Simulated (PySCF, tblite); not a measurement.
# SiHCl3: Lewis adducts, NMR shifts, part 2 of 3

tblite 0.8.0 and PySCF 2.14.0. Atoms count from 0. The steps go on from the part before.

### 12 Geometry optimisation with GFN2-xTB

This step treats Cl₃FHSi−, `F[SiH-](Cl)(Cl)Cl`.

What the job is given:

```
{"job": {"kind": "relax", "xc": "GFN2-xTB", "basis": "xTB"}, "charge": -1, "multiplicity": 1}
Cl    -0.927600     1.656600    -0.635000
Si    -0.007200     0.013700     0.092100
Cl    -0.969300    -1.683900    -0.510200
Cl     1.922000    -0.022400    -0.615200
H      0.016400     0.049900     1.600800
F      0.167100     0.094300    -1.646600
```

What it wrote:

```text
step      E/eV     max force
  0    -569.17277    7.296
  1    -570.64903    4.032
  2    -571.86346    1.899
  3    -572.21941    1.608
  4    -572.41779    1.589
  5    -572.51043    1.408
  6    -572.62623    0.843
  7    -572.66764    0.364
  8    -572.68020    0.263
  9    -572.68571    0.193
 10    -572.68795    0.156
 11    -572.69056    0.128
 12    -572.69111    0.068
 13    -572.69126    0.023
 14    -572.69129    0.016
 15    -572.69130    0.014
 16    -572.69133    0.024
 17    -572.69137    0.028
 18    -572.69141    0.019
 19    -572.69143    0.015
 20    -572.69146    0.017
 21    -572.69149    0.029
 22    -572.69155    0.040
 23    -572.69163    0.047
 24    -572.69171    0.050
 25    -572.69180    0.047
 26    -572.69187    0.035
 27    -572.69190    0.017
 28    -572.69190    0.005
```

Hardware: 1 thread of Arm Neoverse V2, shared host.

Relaxation path:

```csv
step,energy from step 0 (eV),largest force (eV/Å)
0,0.0000,7.2962
1,-1.4763,4.0324
2,-2.6907,1.8987
3,-3.0466,1.6076
4,-3.2450,1.5885
5,-3.3377,1.4083
6,-3.4535,0.8428
7,-3.4949,0.3644
8,-3.5074,0.2631
9,-3.5129,0.1934
10,-3.5152,0.1558
11,-3.5178,0.1280
12,-3.5183,0.0684
13,-3.5185,0.0229
14,-3.5185,0.0161
15,-3.5185,0.0139
16,-3.5186,0.0243
17,-3.5186,0.0276
18,-3.5186,0.0192
19,-3.5187,0.0151
20,-3.5187,0.0168
21,-3.5187,0.0285
22,-3.5188,0.0401
23,-3.5189,0.0474
24,-3.5189,0.0495
25,-3.5190,0.0467
26,-3.5191,0.0351
27,-3.5191,0.0174
28,-3.5191,0.0055
```

Distances of close pairs at the start and the end, largest changes first:

```csv
bond,before (Å),after (Å),change (Å)
Cl0–Si1,2.019,2.123,+0.104
Si1–F5,1.749,1.659,-0.090
Si1–Cl2,2.042,2.122,+0.080
Si1–Cl3,2.055,2.123,+0.067
Si1–H4,1.509,1.482,-0.027
```

The end geometry stands in the next job.

### 13 Infrared spectrum with GFN2-xTB

What the job is given:

```
{"job": {"kind": "ir", "xc": "GFN2-xTB", "basis": "xTB"}, "charge": -1, "multiplicity": 1}
Cl    -1.013221     1.864770    -0.306629
Si     0.032798     0.018593    -0.244126
Cl    -1.040484    -1.812419    -0.258409
Cl     2.155288     0.000990    -0.239593
H      0.012567     0.038473     1.237971
F      0.054410    -0.002345    -1.903256
```

What it wrote:

```text
mode    cm-1     km/mol
  1      55.6      0.13
  2      56.2      0.11
  3     256.0     11.54
  4     273.1      6.06
  5     281.1     11.03
  6     281.6     11.09
  7     392.6    179.74
  8     392.8    180.15
  9     655.4    118.57
 10     914.4    316.34
 11     915.2    320.71
 12    2051.7    176.27
ZPE 39.033  H(298)-E 60.327  G(298)-E -44.195 kJ/mol  S 350.57 J/(mol K)
```

The strongest bands and the atoms that carry them (share of the mass-weighted mode):

```csv
cm⁻¹,km/mol,atoms
256,11.5,"F5 26 %, Si1 25 %, Cl0 16 %, Cl3 16 %"
282,11.1,"F5 63 %, Cl0 24 %"
393,179.7,"Si1 74 %, Cl3 13 %, Cl0 11 %"
393,180.2,"Si1 74 %, Cl2 16 %"
655,118.6,"F5 58 %, Si1 39 %"
914,316.3,H4 97 %
915,320.7,H4 97 %
2052,176.3,H4 97 %
```

### 14 Relaxing the molecule at PBE0-D3(BJ)/ma-def2-SVP

This step treats Cl3FHSi−, `F[SiH-](Cl)(Cl)Cl`.

The job, as its differences from that of step 13:

```diff
@@ -1,2 +1,2 @@
-{"job": {"kind": "ir", "xc": "GFN2-xTB", "basis": "xTB"}, "charge": -1, "multiplicity": 1}
+{"job": {"xc": "PBE0", "basis": "ma-def2-SVP", "d3": "d3bj", "grid": 1, "kind": "geom"}, "charge": -1, "multiplicity": 1}
 Cl    -1.013221     1.864770    -0.306629
```

What it wrote:

```text
step   0  E = -1769.56205378  max force = 0.016911
step   1  E = -1769.56460593  max force = 0.005750
step   2  E = -1769.56501510  max force = 0.000994
step   3  E = -1769.56502405  max force = 0.000214
optimisation converged
```

Wall time 14 s (1 thread of Arm Neoverse V2, shared host).

Step by step:

```csv
step,energy from step 0 (eV),largest force component (eV/Å)
0,0.0000,0.8696
1,-0.0694,0.2957
2,-0.0806,0.0511
3,-0.0808,0.0110
```

Close pairs (by a distance rule), those that changed most:

```csv
bond,before (Å),after (Å),change (Å)
Si1–Cl2,2.122,2.186,+0.063
Cl0–Si1,2.123,2.186,+0.063
Si1–Cl3,2.123,2.180,+0.057
Si1–F5,1.659,1.668,+0.009
Si1–H4,1.482,1.491,+0.008
```

The final coordinates are the input of the step that follows.

```csv
at the end point,value
point group (found at 0.08 Å tolerance),C3v
"rotational constants (GHz, main isotopes)","1.710, 1.671, 1.010"
```

### 15 Single point (Cl₃FHSi−): wB97X-D3(BJ)/ma-def2-TZVP

Geometry: PBE0-D3(BJ)/ma-def2-SVP.

What the job is given:

```
{"job": {"kind": "sp", "xc": "wB97X", "basis": "ma-def2-TZVP", "d3": "d3bj", "grid": 2}, "charge": -1, "multiplicity": 1}
Cl    -1.027946     1.931790    -0.316994
Si     0.029445     0.019645    -0.251904
Cl    -1.058242    -1.876099    -0.236955
Cl     2.208988    -0.001285    -0.224432
H     -0.002563     0.051255     1.238132
F      0.047307    -0.012989    -1.919769
```

What it wrote:

```text
coarse grid: 8208 points
cycle   1  E = -1770.8645766064  dE =  9.036e-02  |g| = 7.099e-01  |ddm| = 1.883e+00
cycle   2  E = -1770.8798563272  dE = -1.528e-02  |g| = 7.777e-01  |ddm| = 8.989e-01
cycle   3  E = -1770.9692316042  dE = -8.938e-02  |g| = 7.033e-02  |ddm| = 3.848e-01
cycle   4  E = -1770.9701880602  dE = -9.565e-04  |g| = 3.268e-02  |ddm| = 7.856e-02
cycle   5  E = -1770.9703920435  dE = -2.040e-04  |g| = 5.492e-03  |ddm| = 2.871e-02
cycle   6  E = -1770.9704095099  dE = -1.747e-05  |g| = 2.503e-03  |ddm| = 1.567e-02
cycle   7  E = -1770.9704119483  dE = -2.438e-06  |g| = 6.000e-04  |ddm| = 4.793e-03
final grid: 64144 points
cycle   8  E = -1770.9636556508  dE = -3.935e-05  |g| = 1.006e-02  |ddm| = 2.036e-02
cycle   9  E = -1770.9636573250  dE = -1.674e-06  |g| = 7.980e-03  |ddm| = 7.096e-03
cycle  10  E = -1770.9636645737  dE = -7.249e-06  |g| = 1.561e-03  |ddm| = 3.624e-03
cycle  11  E = -1770.9636648759  dE = -3.022e-07  |g| = 1.123e-04  |ddm| = 7.279e-04
cycle  12  E = -1770.9636648792  dE = -3.289e-09  |g| = 4.882e-05  |ddm| = 1.448e-04
converged SCF energy = -1770.9636648792
```

It took 7.1 s on 1 thread of Arm Neoverse V2, shared host; peak memory 0.77 GiB.

### 16 Single point (Cl3FHSi−): wB97X-D3(BJ)/ma-def2-TZVP in dichloromethane

Geometry: PBE0-D3(BJ)/ma-def2-SVP.

What the job is given:

```
{"job": {"kind": "sp", "xc": "wB97X", "basis": "ma-def2-TZVP", "d3": "d3bj", "grid": 2, "solvent": "dichloromethane"}, "charge": -1, "multiplicity": 1}
Cl    -1.027946     1.931790    -0.316994
Si     0.029445     0.019645    -0.251904
Cl    -1.058242    -1.876099    -0.236955
Cl     2.208988    -0.001285    -0.224432
H     -0.002563     0.051255     1.238132
F      0.047307    -0.012989    -1.919769
```

What it wrote:

```text
final grid: 64144 points
cycle   1  E = -1771.0310489110  dE = -4.300e-04  |g| = 1.430e-02  |ddm| = 1.090e-01
cycle   2  E = -1771.0310930747  dE = -4.416e-05  |g| = 1.026e-02  |ddm| = 3.234e-02
cycle   3  E = -1771.0311144472  dE = -2.137e-05  |g| = 2.128e-03  |ddm| = 7.533e-03
cycle   4  E = -1771.0311157337  dE = -1.287e-06  |g| = 1.051e-03  |ddm| = 4.053e-03
cycle   5  E = -1771.0311160536  dE = -3.198e-07  |g| = 2.272e-04  |ddm| = 2.285e-03
cycle   6  E = -1771.0311160671  dE = -1.352e-08  |g| = 4.800e-05  |ddm| = 2.946e-04
cycle   7  E = -1771.0311160685  dE = -1.399e-09  |g| = 1.307e-05  |ddm| = 1.289e-04
converged SCF energy = -1771.0311160685
```

Run time: 6.1 s. Hardware: 1 thread of Arm Neoverse V2, shared host; peak memory 0.89 GiB.

### 17 Geometry optimisation with GFN2-xTB

This step treats CH4Cl3Si−, `C[SiH-](Cl)(Cl)Cl`.

What the job is given:

```
{"job": {"kind": "relax", "xc": "GFN2-xTB", "basis": "xTB"}, "charge": -1, "multiplicity": 1}
Cl    -0.927600     1.656600    -0.635000
Si    -0.007200     0.013700     0.092100
Cl    -0.969300    -1.683900    -0.510200
Cl     1.922000    -0.022400    -0.615200
H      0.016400     0.049900     1.600800
C      0.183800     0.102900    -1.813500
H      1.256200    -0.052800    -2.107700
H     -0.420300    -0.663400    -2.290700
H     -0.116000     1.097700    -2.173400
```

What it wrote:

```text
step      E/eV     max force
  0    -534.32862   13.202
  1    -538.15516    6.543
  2    -540.23765    2.678
  3    -541.09326    1.385
  4    -541.42730    1.158
  5    -541.54802    0.713
  6    -541.59647    0.692
  7    -541.63785    0.634
  8    -541.69445    0.576
  9    -541.72562    0.502
 10    -541.73715    0.304
 11    -541.74476    0.223
 12    -541.75122    0.142
 13    -541.75527    0.132
 14    -541.75683    0.109
 15    -541.75765    0.065
 16    -541.75819    0.038
 17    -541.75846    0.041
 18    -541.75859    0.040
 19    -541.75871    0.033
 20    -541.75890    0.032
 21    -541.75918    0.047
 22    -541.75957    0.068
 23    -541.76017    0.089
 24    -541.76126    0.110
 25    -541.76328    0.142
 26    -541.76643    0.191
 27    -541.77095    0.163
 28    -541.77599    0.158
 29    -541.77508    0.439
 30    -541.78170    0.182
 31    -541.78527    0.180
 32    -541.78612    0.684
 33    -541.79980    0.204
 34    -541.80522    0.166
 35    -541.78568    0.780
 36    -541.81057    0.171
 37    -541.81308    0.161
 38    -541.81604    0.314
 39    -541.81846    0.135
 40    -541.81998    0.098
 41    -541.82283    0.099
 42    -541.82378    0.098
 43    -541.82530    0.092
 44    -541.82622    0.078
 45    -541.82682    0.057
 46    -541.82707    0.041
 47    -541.82725    0.036
 48    -541.82737    0.032
 49    -541.82750    0.026
 50    -541.82764    0.025
 51    -541.82778    0.029
 52    -541.82793    0.038
 53    -541.82810    0.045
 54    -541.82834    0.048
 55    -541.82867    0.043
 56    -541.82904    0.044
 57    -541.82935    0.054
 58    -541.82958    0.047
 59    -541.82975    0.053
 60    -541.82989    0.023
 61    -541.83006    0.031
 62    -541.83027    0.032
 63    -541.83037    0.035
 64    -541.83053    0.032
 65    -541.83080    0.039
 66    -541.83122    0.056
 67    -541.83162    0.049
 68    -541.83187    0.041
 69    -541.83205    0.041
 70    -541.83229    0.045
 71    -541.83275    0.073
 72    -541.83348    0.078
 73    -541.83422    0.078
 74    -541.83482    0.080
 75    -541.83575    0.101
 76    -541.83736    0.199
 77    -541.84046    0.433
 78    -541.84437    0.603
 79    -541.85624    0.677
 80    -541.87966    0.402
 81    -541.88799    0.334
 82    -541.89135    0.575
 83    -541.91289    0.326
 84    -541.92401    0.165
 85    -541.93201    0.290
 86    -541.93506    0.383
 87    -541.93932    0.149
 88    -541.94068    0.097
 89    -541.94142    0.059
 90    -541.94250    0.060
 91    -541.94341    0.065
 92    -541.94427    0.073
 93    -541.94514    0.082
 94    -541.94599    0.077
 95    -541.94692    0.057
 96    -541.94777    0.041
 97    -541.94819    0.023
 98    -541.94831    0.018
 99    -541.94835    0.012
100    -541.94838    0.006
```

Along the way: (not every step is listed)

```csv
step,energy from step 0 (eV),largest force (eV/Å)
0,0.0000,13.2024
1,-3.8265,6.5431
2,-5.9090,2.6777
3,-6.7646,1.3851
4,-7.0987,1.1584
5,-7.2194,0.7132
6,-7.2678,0.6915
7,-7.3092,0.6342
8,-7.3658,0.5760
16,-7.4296,0.0381
24,-7.4326,0.1097
32,-7.4575,0.6837
40,-7.4914,0.0977
48,-7.4987,0.0322
56,-7.5004,0.0440
64,-7.5019,0.0319
72,-7.5049,0.0779
80,-7.5510,0.4017
88,-7.6121,0.0967
95,-7.6183,0.0566
96,-7.6191,0.0407
97,-7.6196,0.0232
98,-7.6197,0.0184
99,-7.6197,0.0122
100,-7.6198,0.0062
```

Distances of close pairs at the start and the end, largest changes first:

```csv
bond,before (Å),after (Å),change (Å)
Cl0–Si1,2.019,2.287,+0.268
Si1–Cl3,2.055,2.286,+0.231
Si1–H4,1.509,1.455,-0.054
C5–H6,1.123,1.086,-0.037
C5–H8,1.100,1.087,-0.013
Si1–C5,1.917,1.909,-0.009
Si1–Cl2,2.042,2.050,+0.008
C5–H7,1.086,1.086,+0.000
```

The next job starts from the end point, and lists it.

### 18 Vibrational analysis with GFN2-xTB

What the job is given:

```
{"job": {"kind": "ir", "xc": "GFN2-xTB", "basis": "xTB"}, "charge": -1, "multiplicity": 1}
Cl    -2.023259     0.983438    -0.219451
Si     0.037952    -0.005314    -0.173008
Cl    -0.711507    -1.850509     0.312688
Cl     2.216258    -0.673983     0.016004
H      0.316969     0.870688     0.955093
C      0.239698     0.243204    -2.054593
H      0.926914    -0.481804    -2.481246
H     -0.713665     0.179228    -2.571306
H      0.648580     1.233277    -2.236985
```

What it wrote:

```text
mode    cm-1     km/mol
  1      57.2      0.05
  2      89.6      2.30
  3     134.6      3.29
  4     164.0      0.00
  5     194.7      0.84
  6     227.1    252.12
  7     227.7     29.68
  8     252.4     22.67
  9     428.5     11.83
 10     479.9    148.30
 11     735.0     84.48
 12     831.4     85.74
 13     888.4     77.31
 14     969.8    300.89
 15    1375.3     21.20
 16    1480.3      1.65
 17    1493.2      0.37
 18    2276.1    158.94
 19    3028.9     31.51
 20    3036.1     66.83
 21    3037.0      1.52
ZPE 128.044  H(298)-E 153.090  G(298)-E 38.286 kJ/mol  S 385.05 J/(mol K)
```

Which atoms move in the most intense modes:

```csv
cm⁻¹,km/mol,atoms
227,252.1,Si1 72 %
480,148.3,"H4 74 %, Si1 13 %"
735,84.5,"C5 47 %, Si1 38 %"
831,85.7,"H8 47 %, H6 17 %, C5 16 %, H7 16 %"
888,77.3,"H7 38 %, H6 37 %, C5 17 %"
970,300.9,H4 96 %
2276,158.9,H4 97 %
3036,66.8,"H7 46 %, H6 45 %"
```

### 19 Relaxing the molecule at PBE0-D3(BJ)/ma-def2-SVP

This step treats CH₄Cl₃Si−, `C[SiH-](Cl)(Cl)Cl`.

The job, as its differences from that of step 18:

```diff
@@ -1,2 +1,2 @@
-{"job": {"kind": "ir", "xc": "GFN2-xTB", "basis": "xTB"}, "charge": -1, "multiplicity": 1}
+{"job": {"xc": "PBE0", "basis": "ma-def2-SVP", "d3": "d3bj", "grid": 1, "kind": "geom"}, "charge": -1, "multiplicity": 1}
 Cl    -2.023259     0.983438    -0.219451
```

What it wrote:

```text
step   0  E = -1709.67360498  max force = 0.022187
step   1  E = -1709.67677805  max force = 0.006077
step   2  E = -1709.67708431  max force = 0.001543
step   3  E = -1709.67708544  max force = 0.001750
step   4  E = -1709.67710503  max force = 0.000463
step   5  E = -1709.67711403  max force = 0.000457
step   6  E = -1709.67712186  max force = 0.000562
step   7  E = -1709.67712428  max force = 0.000276
optimisation converged
```

Wall time 37 s (1 thread of Arm Neoverse V2, shared host); peak memory 0.51 GiB.

Relaxation path:

```csv
step,energy from step 0 (eV),largest force component (eV/Å)
0,0.0000,1.1409
1,-0.0863,0.3125
2,-0.0947,0.0793
3,-0.0947,0.0900
4,-0.0952,0.0238
5,-0.0955,0.0235
6,-0.0957,0.0289
7,-0.0958,0.0142
```

Distances of close pairs at the start and the end, largest changes first:

```csv
bond,before (Å),after (Å),change (Å)
Si1–Cl2,2.050,2.118,+0.068
Si1–Cl3,2.286,2.339,+0.053
Cl0–Si1,2.287,2.337,+0.050
Si1–C5,1.909,1.879,-0.030
Si1–H4,1.455,1.480,+0.024
C5–H8,1.087,1.102,+0.016
C5–H6,1.086,1.098,+0.012
C5–H7,1.086,1.098,+0.012
```

The end geometry stands in the next job.

```csv
at the end point,value
point group (found at 0.08 Å tolerance),Cs
"rotational constants (GHz, main isotopes)","2.539, 1.189, 0.939"
```

[end of part 2 of 3]
